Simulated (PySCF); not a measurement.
**Si2N2H8S (SMILES N[SiH](N)S[SiH3]) at 6 levels**

Wanted: a comparison of 6 runs (HF/STO-3G, HF/3-21G, B3LYP/6-31G*, B2PLYP/def2-SVP, B3LYP/6-31G**, MP2/cc-pVDZ) of Si2N2H8S. 

The calculation is run with PySCF 2.14.0.

**1. The structure to begin with**

Si2N2H8S has 13 atoms, charge 0, and is taken as a singlet. As SMILES, `N[SiH](N)S[SiH3]`. The shape is that of a GFN2-xTB optimisation. This is one conformer, not always the lowest.

Bond lengths: N1–Si2 1.718 Å, Si2–N3 1.711 Å, Si2–S4 2.178 Å, S4–Si5 2.123 Å, N1–H6 1.008 Å, N1–H7 1.006 Å, Si2–H8 1.460 Å, N3–H9 1.006 Å, N3–H10 1.007 Å, Si5–H11 1.460 Å, Si5–H12 1.451 Å, Si5–H13 1.462 Å. Some angles: N1–Si2–N3 105.9°, N1–Si2–S4 116.5°, N3–Si2–S4 101.7°, Si2–S4–Si5 102.2°, N1–Si2–H8 105.9°, N3–Si2–H8 120.5°, S4–Si2–H8 107.0°, Si2–N1–H6 117.8°, Si2–N1–H7 119.2°, Si2–N3–H9 118.9°.

**2. Energy and forces at HF/STO-3G (run 1)**

Input file job.py:

```python
# N[SiH](N)S[SiH3]
import pyscf.grad
from pyscf import gto, scf

mol = gto.M(
    atom=[
    ('N', (-0.546910, 0.327500, 1.676450)),
    ('Si', (0.178150, -0.745340, 0.547140)),
    ('N', (1.587430, -1.345770, 1.309060)),
    ('S', (1.000300, 0.155740, -1.257260)),
    ('Si', (-0.697780, 1.120720, -2.090100)),
    ('H', (0.061170, 0.928910, 2.210010)),
    ('H', (-1.383400, 0.822410, 1.416190)),
    ('H', (-0.881210, -1.657280, 0.125410)),
    ('H', (1.490380, -1.904720, 2.139320)),
    ('H', (2.334850, -1.687130, 0.727040)),
    ('H', (-1.726840, 0.128760, -2.387180)),
    ('H', (-0.184850, 1.767900, -3.283770)),
    ('H', (-1.231280, 2.088300, -1.132290)),
],
    spin=0,
    max_memory=1860,
    basis='sto-3g',
    verbose=4,
)

mf = scf.RHF(mol)
mf.conv_tol = 1e-10
mf.kernel()
if not mf.converged:
    mf = mf.newton().run(mf.mo_coeff, mf.mo_occ)

e_final = mf.e_tot
print('E = %.10f Eh' % e_final)
grad = mf.Gradients().kernel()
mf.analyze()
```

Started as:

```bash
$ OMP_NUM_THREADS=1 python job.py
```

Standard output:

```text
PySCF version 2.14.0

[... 84 lines left out ...]
DFT Exchange-Correlation Energy =      -82.558486364300279
[... 10 lines left out ...]
MO #9   energy= -6.18347128402069  occ= 2
[... 8 lines left out ...]
MO #18  energy= -1.07578179926583  occ= 2
[... 8 lines left out ...]
MO #27  energy= -0.453145900227905 occ= 2
[... 8 lines left out ...]
MO #36  energy= 0.499881077682472  occ= 0
[... 8 lines left out ...]
MO #45  energy= 0.814263658475829  occ= 0
[... 61 lines left out ...]
Dipole moment(X, Y, Z, Debye): -1.10883, -0.32172, -0.07597
```

Wall time 2 s (1 thread of AMD EPYC 9R45 (Zen 5), shared host); peak memory 0.12 GiB.

**3. Energy and gradient at HF/3-21G (run 2)**

Changes to job.py since step 2:

```diff
@@ -1,4 +1,2 @@
-# N[SiH](N)S[SiH3]
-import pyscf.grad
-from pyscf import gto, scf
+from pyscf import gto
 
@@ -21,8 +19,9 @@
     spin=0,
+    charge=0,
     max_memory=1860,
-    basis='sto-3g',
     verbose=4,
+    basis='3-21g',
 )
 
-mf = scf.RHF(mol)
+mf = mol.RHF()
 mf.conv_tol = 1e-10
@@ -32,5 +31,5 @@
 
-e_final = mf.e_tot
-print('E = %.10f Eh' % e_final)
-grad = mf.Gradients().kernel()
+energy = mf.e_tot
+print('E(%s) = %.9f' % ('HF', energy))
+grad = mf.nuc_grad_method().kernel()
 mf.analyze()
```

Started as:

```bash
$ OMP_NUM_THREADS=1 python job.py
```

Standard output:

```text
PySCF version 2.14.0

[... 91 lines left out ...]
MO #3   energy= -68.3183801727471  occ= 2
[... 13 lines left out ...]
MO #17  energy= -4.22908685970632  occ= 2
[... 13 lines left out ...]
MO #31  energy= -0.404829179884074 occ= 2
[... 13 lines left out ...]
MO #45  energy= 0.377566932539271  occ= 0
[... 13 lines left out ...]
MO #59  energy= 1.2615893912955    occ= 0
[... 13 lines left out ...]
MO #73  energy= 2.71825075927542   occ= 0
[... 89 lines left out ...]
Dipole moment(X, Y, Z, Debye): -1.99324, -0.19477,  1.21059
```

Wall time 2.1 s (1 thread of AMD EPYC 9R45 (Zen 5), shared host); peak memory 0.15 GiB.

Runs 3 to 5 aren't shown in full; the table further down has their settings and results.

**4. Energy and forces at MP2/cc-pVDZ (run 6)**

Input file run.py:

```python
# N[SiH](N)S[SiH3]
import pyscf.grad
from pyscf import gto, scf, mp

molecule = gto.M(
    atom=[
    ('N', (-0.546910, 0.327500, 1.676450)),
    ('Si', (0.178150, -0.745340, 0.547140)),
    ('N', (1.587430, -1.345770, 1.309060)),
    ('S', (1.000300, 0.155740, -1.257260)),
    ('Si', (-0.697780, 1.120720, -2.090100)),
    ('H', (0.061170, 0.928910, 2.210010)),
    ('H', (-1.383400, 0.822410, 1.416190)),
    ('H', (-0.881210, -1.657280, 0.125410)),
    ('H', (1.490380, -1.904720, 2.139320)),
    ('H', (2.334850, -1.687130, 0.727040)),
    ('H', (-1.726840, 0.128760, -2.387180)),
    ('H', (-0.184850, 1.767900, -3.283770)),
    ('H', (-1.231280, 2.088300, -1.132290)),
],
    max_memory=1860,
    charge=0,
    basis='cc-pvdz',
    verbose=3,
)

mf = scf.RHF(molecule)
mf.conv_tol = 1e-10
mf.kernel()
if not mf.converged:
    mf = mf.newton().run(mf.mo_coeff, mf.mo_occ)

pt = mp.MP2(mf, frozen=17).run()
etot = pt.e_tot
print('Final energy', etot)
grad = pt.Gradients().kernel()
mf.analyze()
```

Started as:

```bash
$ OMP_NUM_THREADS=1 python run.py
```

Standard output:

```text
converged SCF energy = -1089.06451549351
[... 28 lines left out ...]
MO #17  energy= -4.25231436160807  occ= 2
[... 20 lines left out ...]
MO #38  energy= 0.198000874013297  occ= 0
[... 20 lines left out ...]
MO #59  energy= 0.63788139708326   occ= 0
[... 20 lines left out ...]
MO #80  energy= 1.1623647307182    occ= 0
[... 20 lines left out ...]
MO #101 energy= 1.927161186751     occ= 0
[... 20 lines left out ...]
MO #122 energy= 3.3432237183604    occ= 0
[... 14 lines left out ...]
Dipole moment(X, Y, Z, Debye): -0.82000, -0.18231,  1.17801
```

It took 23 s on 1 thread of AMD EPYC 9R45 (Zen 5), shared host; peak memory 1.3 GiB.

**5. The series**

```
run                                level  integration grid      task   energy (Eh)  dipole moment (D) of the reference  HOMO energy (eV)  LUMO energy (eV)  wall time
  1                            HF/STO-3G                 –  gradient  -1076.595083                                1.16             -6.52             10.86        2 s
  2                             HF/3-21G                 –  gradient  -1083.381939                                2.34             -9.88              3.54      2.1 s
  3   B3LYP/6-31G* (spherical functions)                 5  gradient  -1091.583385                                1.62             -6.55              0.31       25 s
  4                      B2PLYP/def2-SVP                 5    energy  -1090.683995                                1.37             -7.89              2.02       14 s
  5  B3LYP/6-31G** (spherical functions)                 5  gradient  -1091.602387                                1.63             -6.56              0.29       32 s
  6                          MP2/cc-pVDZ                 –  gradient  -1089.739574                                1.45             -9.69              3.93       23 s
```

**6. Results**

| quantity | value |
| --- | --- |
| run 6: total energy | -1089.73957 Eh |
| run 6: dipole moment (Hartree–Fock density) | 1.45 D |
| run 6: HOMO energy (Hartree–Fock orbitals) | -9.69 eV |
| run 6: LUMO energy (Hartree–Fock orbitals) | 3.93 eV |
| run 6: HOMO–LUMO gap (Hartree–Fock orbitals) | 13.62 eV |
| run 6: correlation energy (17 core orbitals frozen) | -675.1 mEh |
| run 6: largest force on an atom | 0.758 eV/Å |

Over runs 1, 2, 3, 4, 5 the dipole moment (its size) runs from 1.16 D (HF/STO-3G) to 2.34 D (HF/3-21G). Over runs 1, 2, 3, 4, 5 the HOMO–LUMO gap runs from 6.85 eV (B3LYP/6-31G**) to 17.39 eV (HF/STO-3G). The two ends differ in method and basis. Totals of different functionals can't be ranked against each other. In run 1 the basis is minimal, so the values are rough. All runs together took 99 s, the longest 32 s.
